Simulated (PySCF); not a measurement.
# Ways to converge the SCF of InSn (quartet)

Do solver options change the result for InSn (quartet), or only the number of cycles?

Program: PySCF 2.14.0. Level of theory: method and basis as typed in the scripts. These are calculated values, not measurements.

7 further runs of the same task are left out: 2 for a known fault of the program, 5 that didn't finish.

### 1 Where the work starts

InSn (quartet): 2 atoms, charge 0, spin multiplicity 4.

Bond lengths: In1–Sn2 3.151 Å.

### 2 Base script

The input, input.py:

```python
from pyscf import gto, scf, mcscf

mol = gto.M(
    atom='In 0 0 0; Sn 0 0 3.151',
    basis='def2-svp',
    ecp={'In': 'def2-svp', 'Sn': 'def2-svp'},
    charge=0,
    spin=3,
    verbose=4,
)
mf = scf.ROHF(mol)
mf.kernel()
mc = mcscf.CASSCF(mf, 6, 5)
mc.kernel()
mc.analyze()
mf.dip_moment()
print('orbital energies (hartree):', mf.mo_energy[..., max(0, mol.nelec[1]-3):mol.nelec[0]+3].round(4))
```

Launch:

```
> OMP_NUM_THREADS=1 python input.py
```

The log of this run is left out.

In short: E(SCF) = -402.580608 Eh, 14 cycles, E(CAS) − E(SCF) = -0.02183 Eh, μ = 3.82 D (of the SCF density).

The bond length is a typed value, not an optimised one. The quartet is typed in the script; nothing here shows that it is the ground state.

### 3 Smearing width 0.005 hartree

Edit 1 changes smearing width: none → 0.005 hartree; step after the SCF: casscf → none.

input.py: that of step 2 with these lines changed.

```diff
@@ -1,2 +1,2 @@
-from pyscf import gto, scf, mcscf
+from pyscf import gto, scf
 
@@ -11,6 +11,4 @@
 mf = scf.ROHF(mol)
+mf = scf.addons.smearing_(mf, sigma=0.005, method='fermi')
 mf.kernel()
-mc = mcscf.CASSCF(mf, 6, 5)
-mc.kernel()
-mc.analyze()
 mf.dip_moment()
```

Launch:

```
> OMP_NUM_THREADS=1 python input.py
```

What it wrote:

```text
PySCF version 2.14.0

[INPUT] verbose = 4
[INPUT] num. atoms = 2
[INPUT] num. electrons = 43
[INPUT] charge = 0
[INPUT] spin (= nelec alpha-beta = 2S) = 3
[INPUT] symmetry False subgroup None
[INPUT] Mole.unit = angstrom
[INPUT] Symbol           X                Y                Z      unit          X                Y                Z       unit  Magmom
[INPUT]  1 In     0.000000000000   0.000000000000   0.000000000000 AA    0.000000000000   0.000000000000   0.000000000000 Bohr   0.0
[INPUT]  2 Sn     0.000000000000   0.000000000000   3.151000000000 AA    0.000000000000   0.000000000000   5.954527018505 Bohr   0.0

nuclear repulsion = 77.5880264820819
number of shells = 20
number of NR pGTOs = 122
number of NR cGTOs = 52
basis = def2-svp
ecp = {'In': 'def2-svp', 'Sn': 'def2-svp'}

******** <class 'pyscf.scf.smearing.SmearingRHF'> ********
method = SmearingRHF
initial guess = minao
damping factor = 0
level_shift factor = 0
DIIS = <class 'pyscf.scf.diis.CDIIS'>
diis_start_cycle = 1
diis_space = 8
diis_damp = 0
SCF conv_tol = 1e-09
SCF conv_tol_grad = None
SCF max_cycles = 50
direct_scf = True
direct_scf_tol = 1e-13

WARN: Invalid number of electrons 43 for RHF method.

Set gradient conv threshold to 3.16228e-05
Initial guess from minao.
init E= -357.535275356528
    sigma = 0.005  Optimized mu = -0.888180124364  entropy = 2.44157424889
    Total E(T) = -401.652234348328  Free energy = -401.664442219572  E0 = -401.65833828395
cycle= 1 E= -401.652234348328  delta_E= -44.1  |g|= 1.33  |ddm|= 13.2
    sigma = 0.005  Optimized mu = 0.0323689730105  entropy = 2.24934629068
    Total E(T) = -402.267051756965  Free energy = -402.278298488419  E0 = -402.272675122692
cycle= 2 E= -402.267051756965  delta_E= -0.615  |g|= 0.675  |ddm|=  4.9
    sigma = 0.005  Optimized mu = -0.0823745581423  entropy = 2.24934058035
    Total E(T) = -402.438451011767  Free energy = -402.449697714669  E0 = -402.444074363218
cycle= 3 E= -402.438451011767  delta_E= -0.171  |g|= 0.284  |ddm|= 1.54
    sigma = 0.005  Optimized mu = -0.0539804231113  entropy = 2.24934301587
    Total E(T) = -402.458796575407  Free energy = -402.470043290486  E0 = -402.464419932947
cycle= 4 E= -402.458796575407  delta_E= -0.0203  |g|= 0.108  |ddm|= 0.555
    sigma = 0.005  Optimized mu = -0.0658621699184  entropy = 2.2493406489
    Total E(T) = -402.462207138607  Free energy = -402.473453841851  E0 = -402.467830490229
cycle= 5 E= -402.462207138607  delta_E= -0.00341  |g|= 0.00953  |ddm|= 0.166
    sigma = 0.005  Optimized mu = -0.0694420093746  entropy = 2.24934061837
    Total E(T) = -402.462353169605  Free energy = -402.473599872697  E0 = -402.467976521151
cycle= 6 E= -402.462353169605  delta_E= -0.000146  |g|= 0.00351  |ddm|= 0.0461
    sigma = 0.005  Optimized mu = -0.0688262957678  entropy = 2.24934062369
    Total E(T) = -402.462373061237  Free energy = -402.473619764356  E0 = -402.467996412796
cycle= 7 E= -402.462373061237  delta_E= -1.99e-05  |g|= 0.00076  |ddm|= 0.0183
    sigma = 0.005  Optimized mu = -0.0688357871909  entropy = 2.24934062299
    Total E(T) = -402.462376508424  Free energy = -402.473623211539  E0 = -402.467999859982
cycle= 8 E= -402.462376508424  delta_E= -3.45e-06  |g|= 0.000197  |ddm|= 0.00878
    sigma = 0.005  Optimized mu = -0.0688689484552  entropy = 2.24934062256
    Total E(T) = -402.46237682882  Free energy = -402.473623531932  E0 = -402.468000180376
cycle= 9 E= -402.46237682882  delta_E= -3.2e-07  |g|= 0.000151  |ddm|= 0.00298
    sigma = 0.005  Optimized mu = -0.0688700979834  entropy = 2.24934062255
    Total E(T) = -402.462376842763  Free energy = -402.473623545876  E0 = -402.468000194319
cycle= 10 E= -402.462376842763  delta_E= -1.39e-08  |g|= 1.92e-05  |ddm|= 0.000597
    sigma = 0.005  Optimized mu = -0.0688717338613  entropy = 2.24934062183
    Total E(T) = -402.462376843033  Free energy = -402.473623546142  E0 = -402.468000194588
cycle= 11 E= -402.462376843033  delta_E= -2.7e-10  |g|= 2.2e-06  |ddm|= 6.32e-05
    sigma = 0.005  Optimized mu = -0.0688715759284  entropy = 2.24934059114
    Total E(T) = -402.462376844057  Free energy = -402.473623547012  E0 = -402.468000195534
Extra cycle  E= -402.462376844057  delta_E= -1.02e-09  |g|= 3.55e-06  |ddm|= 7.76e-05
converged SCF energy = -402.462376844057
Dipole moment(X, Y, Z, Debye): -0.00000, -0.00000, -0.52540
orbital energies (hartree): [-1.0055 -0.535  -0.3937 -0.2179 -0.0634 -0.0634  0.038   0.038   0.0909]
```

It took 0.87 s on 1 thread of Arm Neoverse V2, shared host.

The smearing width (0.005 hartree) was meant as a poor choice, so the numbers below may not describe InSn (quartet) as the base run means it. Result: E(SCF) = -402.462377 Eh, 11 cycles, μ = 0.53 D.

Smearing with one chemical potential does not keep the typed spin. The energy is that at the smeared occupations, without the entropy term. Smearing with one chemical potential need not keep the typed spin, and ⟨S²⟩ has no meaning at fractional occupations.

[end of part 1 of 2]
